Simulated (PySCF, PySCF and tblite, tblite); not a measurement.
# C7H5FO: a path driven as rotation about a bond, and NMR exchange

Aim: the barrier and rate of rotation about a bond in C7H5FO (`O=Cc1ccc(F)cc1`), and what it does to NMR lines.

Programs: PySCF 2.14.0 with density-fitted response routines of our own, and tblite 0.8.0. All values are computed, except where a source is named. Atoms count from 0 throughout.

## 1. The starting structure

14 atoms, charge 0, multiplicity 1; geometry from: force field or distance geometry start.

Bonds of the start (Å): C1–C2 1.49, C1–H9 1.11, C2–C3 1.39, C2–C8 1.40, C3–C4 1.40, C3–H10 1.10, C4–C5 1.39, C4–H11 1.09, C5–C7 1.39, C5–F6 1.34, C7–C8 1.40, C7–H12 1.08, C8–H13 1.09, O0–C1 1.21.

## 2. GFN2-xTB relaxation, start minimum

The job: settings as JSON, then the geometry in Å.

```
{"job": {"xc": "GFN2-xTB", "basis": "xTB", "kind": "relax"}, "charge": 0, "multiplicity": 1}
O     -3.037000     0.957300     0.086800
C     -2.374000    -0.048400    -0.046200
C     -0.883500    -0.021200    -0.011200
C     -0.176600    -1.203200    -0.170200
C      1.219000    -1.182400    -0.133900
C      1.875900     0.032900     0.022100
F      3.220300     0.059300     0.039700
C      1.180000     1.227400     0.175700
C     -0.216500     1.196500     0.153200
H     -2.841300    -1.043600    -0.166500
H     -0.690400    -2.162600    -0.293100
H      1.794600    -2.096100    -0.251800
H      1.706200     2.158500     0.309700
H     -0.777300     2.125200     0.263500
```

On the command line:

```bash
$ OMP_NUM_THREADS=1 python ens_run.py task.json out
```

This one command runs the whole study; its stages follow in the order run.

Standard output:

```text
step      E/eV     max force
  0    -715.62739    1.073
  1    -715.65306    0.869
  2    -715.66599    0.324
  3    -715.67403    0.235
  4    -715.67728    0.150
  5    -715.67832    0.105
  6    -715.67922    0.101
  7    -715.68001    0.068
  8    -715.68030    0.042
  9    -715.68042    0.034
 10    -715.68053    0.050
 11    -715.68064    0.044
 12    -715.68071    0.021
 13    -715.68076    0.017
 14    -715.68079    0.016
 15    -715.68081    0.017
 16    -715.68083    0.015
 17    -715.68085    0.017
 18    -715.68088    0.022
 19    -715.68091    0.022
 20    -715.68093    0.014
 21    -715.68094    0.006
 22    -715.68094    0.006
 23    -715.68095    0.005
 24    -715.68095    0.003
 25    -715.68095    0.003
```

Relaxing gained 0.054 eV and moved the atoms by 0.02 Å on average (rms).

## 3. Relaxed scan, rotation

The job: settings as JSON, then the geometry in Å.

```
{"job": {"xc": "GFN2-xTB", "basis": "xTB", "coordinate": [["t", [3, 2, 1, 0], 0.25], ["t", [3, 2, 1, 9], 0.25], ["t", [8, 2, 1, 0], 0.25], ["t", [8, 2, 1, 9], 0.25]], "kind": "drive"}, "charge": 0, "multiplicity": 1}
O     -3.061067     0.942676     0.081629
C     -2.357373    -0.026952    -0.034410
C     -0.888541    -0.015410    -0.014055
C     -0.167404    -1.200350    -0.160895
C      1.212982    -1.183326    -0.141916
C      1.860407     0.030726     0.025502
F      3.204083     0.050337     0.045235
C      1.170164     1.223549     0.173333
C     -0.208707     1.193059     0.152600
H     -2.792653    -1.037048    -0.170286
H     -0.693560    -2.134808    -0.289745
H      1.792479    -2.086096    -0.253960
H      1.715313     2.145337     0.300527
H     -0.786801     2.097834     0.264275
```

Standard output:

```text
point  coordinate     E/eV
  0    -75.100     -715.66644
  1    -60.400     -715.62448
  2    -45.400     -715.56466
  3    -30.500     -715.49916
  4    -15.200     -715.44995
  5      0.100     -715.43098
  6     15.400     -715.44957
  7     30.700     -715.50080
  8     45.700     -715.56593
  9     60.600     -715.62623
 10     75.300     -715.66566
 11     90.200     -715.68077
```

The highest point is number 5, 5.4 kcal/mol above the first.

## 4. Nudged elastic band, leg 1

The job, as its differences from that of step 3:

```diff
@@ -1,2 +1,2 @@
-{"job": {"xc": "GFN2-xTB", "basis": "xTB", "coordinate": [["t", [3, 2, 1, 0], 0.25], ["t", [3, 2, 1, 9], 0.25], ["t", [8, 2, 1, 0], 0.25], ["t", [8, 2, 1, 9], 0.25]], "kind": "drive"}, "charge": 0, "multiplicity": 1}
+{"job": {"xc": "GFN2-xTB", "basis": "xTB", "kind": "neb"}, "charge": 0, "multiplicity": 1}
 O     -3.061067     0.942676     0.081629
```

Standard output:

```text
image   E - E0 / eV
  0       0.0000
  1       0.0587
  2       0.1836
  3       0.2503
  4       0.1736
  5       0.0488
  6       0.0000
```

The highest point is number 3, 5.8 kcal/mol above the first.

## 5. Saddle search, leg 1

The job: settings as JSON, then the geometry in Å.

```
{"job": {"xc": "GFN2-xTB", "basis": "xTB", "kind": "saddle"}, "charge": 0, "multiplicity": 1}
O     -3.053706     0.187223    -0.988047
C     -2.372248    -0.031847    -0.029585
C     -0.882994    -0.014753    -0.007025
C     -0.168294    -1.169845    -0.302191
C      1.214246    -1.156175    -0.278728
C      1.866382     0.024866     0.025409
F      3.213059     0.040641     0.046725
C      1.175650     1.189597     0.306811
C     -0.206988     1.161766     0.296015
H     -2.829464    -0.271058     0.954679
H     -0.692591    -2.078911    -0.554906
H      1.787527    -2.041613    -0.498789
H      1.713925     2.099588     0.517681
H     -0.764502     2.060520     0.511952
```

Standard output:

```text
step      E/eV     max force
  0    -715.43067   0.0604
  1    -715.43155   0.0088
  2    -715.43156   0.0000
lowest wavenumbers (cm-1): -140.3 99.6 199.4 247.0 367.9 379.8
```

Point group Cs; 1 imaginary mode, 140i cm⁻¹, carried by O0, H9, C1. Steps downhill from it reached both ends.

## 6. Shieldings, start: PBE0/pcSseg-1 in dimethylsulfoxide

The job: settings as JSON, then the geometry in Å.

```
{"job": {"kind": "nmr", "xc": "PBE0", "basis": "pcSseg-1", "solvent": "dimethylsulfoxide", "pop": false}, "charge": 0, "multiplicity": 1}
O     -3.061067     0.942676     0.081629
C     -2.357373    -0.026952    -0.034410
C     -0.888541    -0.015410    -0.014055
C     -0.167404    -1.200350    -0.160895
C      1.212982    -1.183326    -0.141916
C      1.860407     0.030726     0.025502
F      3.204083     0.050337     0.045235
C      1.170164     1.223549     0.173333
C     -0.208707     1.193059     0.152600
H     -2.792653    -1.037048    -0.170286
H     -0.693560    -2.134808    -0.289745
H      1.792479    -2.086096    -0.253960
H      1.715313     2.145337     0.300527
H     -0.786801     2.097834     0.264275
```

Standard output:

```text
coarse grid: 12880 points
cycle   1  E = -444.0825465253  dE =  1.724e+00  |g| = 8.254e-01  |ddm| = 3.784e+00
cycle   2  E = -443.7968864170  dE =  2.857e-01  |g| = 1.481e+00  |ddm| = 2.596e+00
cycle   3  E = -444.2075299067  dE = -4.106e-01  |g| = 1.517e-01  |ddm| = 1.958e+00
cycle   4  E = -444.2115092337  dE = -3.979e-03  |g| = 6.720e-02  |ddm| = 1.882e-01
cycle   5  E = -444.2123284180  dE = -8.192e-04  |g| = 2.002e-02  |ddm| = 6.791e-02
cycle   6  E = -444.2124253327  dE = -9.691e-05  |g| = 4.481e-03  |ddm| = 1.944e-02
cycle   7  E = -444.2124298394  dE = -4.507e-06  |g| = 1.482e-03  |ddm| = 4.451e-03
final grid: 128128 points
cycle   8  E = -444.2807734250  dE = -2.436e-05  |g| = 1.197e-02  |ddm| = 4.390e-02
cycle   9  E = -444.2807175363  dE =  5.589e-05  |g| = 2.131e-02  |ddm| = 3.219e-02
cycle  10  E = -444.2808019094  dE = -8.437e-05  |g| = 1.841e-03  |ddm| = 2.158e-02
cycle  11  E = -444.2808026370  dE = -7.276e-07  |g| = 4.087e-04  |ddm| = 1.785e-03
cycle  12  E = -444.2808026661  dE = -2.912e-08  |g| = 1.386e-04  |ddm| = 4.299e-04
cycle  13  E = -444.2808026695  dE = -3.415e-09  |g| = 3.444e-05  |ddm| = 1.391e-04
cycle  14  E = -444.2808026698  dE = -2.427e-10  |g| = 1.079e-05  |ddm| = 3.917e-05
converged SCF energy = -444.2808026698

GIAO shielding tensors (ppm)
atom      isotropic    diamagn.    paramagn.     s11        s22        s33       span
  0 O     -266.893     400.519    -667.411   -830.619   -353.542    383.483   1214.101
  1 C      -12.242     242.427    -254.669    -91.842    -32.454     87.572    179.414
  2 C       49.763     263.787    -214.024    -35.386     15.724    168.952    204.338
  3 C       42.363     251.526    -209.163    -58.015      9.167    175.936    233.952
  4 C       64.206     255.666    -191.460    -21.035     43.860    169.793    190.828
  5 C        9.319     254.475    -245.156    -82.854     29.743     81.067    163.921
  6 F      277.921     477.538    -199.618    193.544    279.561    360.657    167.113
  7 C       64.344     255.821    -191.477    -20.360     43.505    169.887    190.247
  8 C       50.401     251.397    -200.996    -54.620     19.483    186.340    240.960
  9 H       21.550      27.470      -5.920     18.659     21.869     24.122      5.462
 10 H       23.287      31.808      -8.521     20.591     23.398     25.872      5.280
 11 H       23.872      29.363      -5.491     20.271     24.405     26.940      6.669
 12 H       23.893      29.486      -5.593     20.021     24.616     27.043      7.022
 13 H       23.026      32.323      -9.297     18.902     23.418     26.757      7.855
```

Run time: 20 s. Hardware: 1 thread of Arm Neoverse V1, shared host; peak memory 0.9 GiB.

Key values: HOMO -7.63 eV, LUMO -1.86 eV; dipole 3.07 D.

## 7. Shieldings, saddle of leg 1: PBE0/pcSseg-1 in dimethylsulfoxide

The job: settings as JSON, then the geometry in Å.

```
{"job": {"kind": "nmr", "xc": "PBE0", "basis": "pcSseg-1", "solvent": "dimethylsulfoxide", "pop": false}, "charge": 0, "multiplicity": 1}
O     -3.064183     0.194614    -0.981177
C     -2.372682    -0.032105    -0.031176
C     -0.883281    -0.010489    -0.017443
C     -0.168084    -1.168440    -0.300992
C      1.214855    -1.156292    -0.281226
C      1.865991     0.025223     0.024625
F      3.212700     0.041978     0.048172
C      1.175371     1.189956     0.307366
C     -0.207371     1.166211     0.284685
H     -2.816645    -0.287181     0.955719
H     -0.695254    -2.078843    -0.542552
H      1.786605    -2.043865    -0.500534
H      1.716974     2.093574     0.537388
H     -0.764995     2.065658     0.497146
```

Standard output:

```text
coarse grid: 12880 points
cycle   1  E = -444.0692010416  dE =  1.728e+00  |g| = 8.185e-01  |ddm| = 3.778e+00
cycle   2  E = -443.8056426604  dE =  2.636e-01  |g| = 1.452e+00  |ddm| = 1.715e+00
cycle   3  E = -444.1912941464  dE = -3.857e-01  |g| = 1.512e-01  |ddm| = 1.218e+00
cycle   4  E = -444.1953294910  dE = -4.035e-03  |g| = 6.608e-02  |ddm| = 1.640e-01
cycle   5  E = -444.1961522203  dE = -8.227e-04  |g| = 1.952e-02  |ddm| = 5.997e-02
cycle   6  E = -444.1962447406  dE = -9.252e-05  |g| = 4.247e-03  |ddm| = 1.832e-02
cycle   7  E = -444.1962486316  dE = -3.891e-06  |g| = 1.399e-03  |ddm| = 4.103e-03
final grid: 128128 points
cycle   8  E = -444.2647356413  dE = -2.058e-05  |g| = 1.183e-02  |ddm| = 3.884e-02
cycle   9  E = -444.2646836525  dE =  5.199e-05  |g| = 2.082e-02  |ddm| = 2.416e-02
cycle  10  E = -444.2647628740  dE = -7.922e-05  |g| = 1.915e-03  |ddm| = 1.530e-02
cycle  11  E = -444.2647636862  dE = -8.122e-07  |g| = 4.006e-04  |ddm| = 1.657e-03
cycle  12  E = -444.2647637140  dE = -2.774e-08  |g| = 1.312e-04  |ddm| = 4.301e-04
cycle  13  E = -444.2647637170  dE = -3.085e-09  |g| = 3.035e-05  |ddm| = 1.197e-04
cycle  14  E = -444.2647637172  dE = -1.841e-10  |g| = 1.055e-05  |ddm| = 3.496e-05
converged SCF energy = -444.2647637172

GIAO shielding tensors (ppm)
atom      isotropic    diamagn.    paramagn.     s11        s22        s33       span
  0 O     -352.931     398.197    -751.128   -998.933   -430.344    370.484   1369.416
  1 C      -26.456     245.228    -271.684   -113.043    -64.428     98.102    211.145
  2 C       41.230     266.199    -224.969    -46.578     16.170    154.098    200.677
  3 C       56.003     250.658    -194.654    -44.156     30.919    181.247    225.403
  4 C       65.033     255.808    -190.775    -20.294     43.383    172.011    192.304
  5 C       14.202     254.474    -240.272    -74.404     32.883     84.127    158.531
  6 F      292.143     477.666    -185.523    214.230    303.075    359.124    144.894
  7 C       65.030     255.809    -190.779    -20.298     43.378    172.010    192.308
  8 C       55.999     250.654    -194.655    -44.159     30.911    181.246    225.405
  9 H       20.462      26.186      -5.724     17.181     20.059     24.145      6.964
 10 H       23.975      31.224      -7.249     20.792     24.240     26.893      6.101
 11 H       23.990      29.465      -5.475     20.492     24.695     26.782      6.291
 12 H       23.989      29.465      -5.476     20.492     24.695     26.782      6.291
 13 H       23.975      31.224      -7.250     20.792     24.240     26.893      6.101
```

Wall time 26 s (1 thread of Arm Neoverse V1, shared host); peak memory 0.89 GiB.

Key values: HOMO -7.47 eV, LUMO -1.04 eV; dipole 2.41 D.

Orbitals, density, ELF and potential are computed afterwards from the orbital file.

Frontier orbitals at PBE0/pcSseg-1, with the share of their density that lies nearest to each atom:

| orbital | energy (eV) | lies on |
| --- | --- | --- |
| HOMO | -7.47 | C2, C5 about 25 % each; F6 9 %; C4, C7 about 9 % each |
| LUMO | -1.04 | C1 40 %; O0 28 %; H9 9 % |

ELF in a plane through or near 12 of the atoms.

Ten even steps from ' ' (0.00) to '@' (1.00):
```
                                                        
                                                        
                                                        
                ==##++      ..****::                    
              **@@@@@@++  ::%%@@@@@@::                  
              ##@@@@@@##..==@@@@@@@@::                  
                ##@@%%==##++++@@@@++                    
        ..--::  ..++--++%%::%%--==    ::--..            
        --####--::%%**--##==--##**--====++::....        
      ..++%%==##========  ::++--::%%##::--==::::        
      ..++%%**##==--====  ::++----%%##++----....        
        --####--::%%**--##==--%%**--====++--....        
        ..--::  ..++----%%::##--++    ::--..            
                ##@@##==##++++@@@@++                    
              ##@@@@@@##..==%%@@@@@@::                  
              ##@@@@@@++  ::%%@@@@@@--                  
                ==**++      ..**##::                    
                                                        
                                                        
                                                        
```
The map spans 11.6 Å across and 9.5 Å up, centred on the molecule. Atoms in the plane (x, y in Å): C1 (2.4, 0.0), C2 (0.9, 0.0), C3 (0.2, 1.2), C4 (-1.2, 1.2), C5 (-1.9, 0.0), F6 (-3.2, 0.0), C7 (-1.2, -1.2), C8 (0.2, -1.2), H10 (0.7, 2.1), H11 (-1.8, 2.1), H12 (-1.8, -2.1), H13 (0.7, -2.1).

On the surface of density 0.002 e/bohr³ the electrostatic potential runs from -1.74 V near O0 to 1.50 V near H10.

## 8. Barriers, rates and exchange

The job: settings as JSON, then the geometry in Å.

```
{"job": {"smiles": "O=Cc1ccc(F)cc1", "charge": 0, "mult": 1, "motion": "rotation", "what": "aryl carbonyl or vinyl", "atoms": [2, 1], "drives": [{"terms": [["t", [3, 2, 1, 0], 0.25], ["t", [3, 2, 1, 9], 0.25], ["t", [8, 2, 1, 0], 0.25], ["t", [8, 2, 1, 9], 0.25]], "by": 180, "n": 12}], "study": "path", "level": {"kind": "nmr", "xc": "PBE0", "basis": "pcSseg-1", "solvent": "dimethylsulfoxide"}, "fields": [90, 100, 600], "first": 2, "seed": 338, "kind": "path"}, "charge": 0, "multiplicity": 1}
O     -3.061067     0.942676     0.081629
C     -2.357373    -0.026952    -0.034410
C     -0.888541    -0.015410    -0.014055
C     -0.167404    -1.200350    -0.160895
C      1.212982    -1.183326    -0.141916
C      1.860407     0.030726     0.025502
F      3.204083     0.050337     0.045235
C      1.170164     1.223549     0.173333
C     -0.208707     1.193059     0.152600
H     -2.792653    -1.037048    -0.170286
H     -0.693560    -2.134808    -0.289745
H      1.792479    -2.086096    -0.253960
H      1.715313     2.145337     0.300527
H     -0.786801     2.097834     0.264275
```

Standard output:

```text
stationary points (kcal/mol above the start)
  n  kind          group   xTB      DFT    lowest mode
  0  minimum      Cs       0.00     0.00      86.2
  1  saddle       Cs       5.75    10.08    -140.3
  2  minimum      Cs       0.00     0.00      86.2

GFN2-xTB energies: T/K, barrier G, reaction G (kcal/mol), k forward, k back (1/s)
 150.00     5.40     0.00   8.42e+04   8.43e+04
 200.00     5.46     0.00    8.9e+06    8.9e+06
 250.00     5.54     0.00   1.49e+08   1.49e+08
 298.15     5.63     0.00   9.29e+08   9.29e+08
 350.00     5.73     0.00   3.83e+09   3.83e+09
 400.00     5.85     0.00   1.07e+10   1.07e+10
 500.00     6.10     0.00    4.5e+10   4.51e+10

PBE0/pcSseg-1 + D3(BJ), IEF-PCM dimethylsulfoxide energies: T/K, barrier G, reaction G (kcal/mol), k forward, k back (1/s)
 150.00     9.73     0.00      0.041      0.041
 200.00     9.80     0.00        164        164
 250.00     9.88     0.00   2.43e+04   2.43e+04
 298.15     9.96    -0.00   6.19e+05   6.19e+05
 350.00    10.07    -0.00   7.54e+06   7.54e+06
 400.00    10.18    -0.00   4.57e+07   4.57e+07
 500.00    10.43    -0.00   5.75e+08   5.75e+08
```

Barriers by level (kcal/mol; entropies in cal/(mol K)). Zero-point and thermal terms come from xTB in every row. ΔG‡ leaves symmetry out; the rate counts equivalent paths (a factor of 2); effective ΔG‡, where given, is the barrier that would give that rate by Eyring's equation alone:

| level | ΔE‡ | with zero-point | ΔH‡ | ΔS‡ | ΔG‡ (298 K) | ΔE of reaction | k at 298 K (1/s) | effective ΔG‡ |
| --- | --- | --- | --- | --- | --- | --- | --- | --- |
| GFN2-xTB | 5.75 | 5.32 | 4.98 | -2.2 | 5.63 | 0.00 | 9.3e+08 | 5.22 |
| PBE0/pcSseg-1 + D3(BJ), IEF-PCM dimethylsulfoxide | 10.08 | 9.65 | 9.31 | -2.2 | 9.96 | 0.00 | 6.2e+05 | 9.55 |

Sites that the driver pairs across this motion, and where their lines would merge (no couplings; faster rotations or exchange between molecules can average them sooner):

| nucleus | sites: shielding (ppm) | proton frequency (MHz) | spread (Hz) | coalescence (K) | lines at 298 K |
| --- | --- | --- | --- | --- | --- |
| 13C | C3: 42.4; C8: 50.4 | 90 | 182 | 208 | 1 |
| 13C | C3: 42.4; C8: 50.4 | 100 | 202 | 208 | 1 |
| 13C | C3: 42.4; C8: 50.4 | 600 | 1213 | 225 | 1 |
| 1H | H10: 23.29; H13: 23.03 | 90 | 24 | 191 | 1 |
| 1H | H10: 23.29; H13: 23.03 | 100 | 26 | 192 | 1 |
| 1H | H10: 23.29; H13: 23.03 | 600 | 157 | 206 | 1 |

## 9. Summary of results

| quantity | value |
| --- | --- |
| barrier (PBE0/pcSseg-1 + D3(BJ), IEF-PCM dimethylsulfoxide) | ΔE‡ 10.1, ΔG‡(298 K) 10.0 kcal/mol |
| barrier (GFN2-xTB) | ΔE‡ 5.8 kcal/mol |
| rate at 298 K | 6.2e+05 s⁻¹ |
| end of the path | the start, renumbered or mirrored |
| coalescence of 13C C3 | 225 K at 600 MHz |

What this shows: The barrier is 10.1 kcal/mol at the DFT level (xTB: 5.8); with thermal terms and the count of paths the DFT value gives a rate of 6.2e+05 s⁻¹ at 298 K. An error of 1.4 kcal/mol changes that rate tenfold. The 13C lines of C3 and its partners, 1213 Hz apart at 600 MHz, merge at 225 K, so by this path alone the exchange at 298 K is fast for them; other paths were not followed.
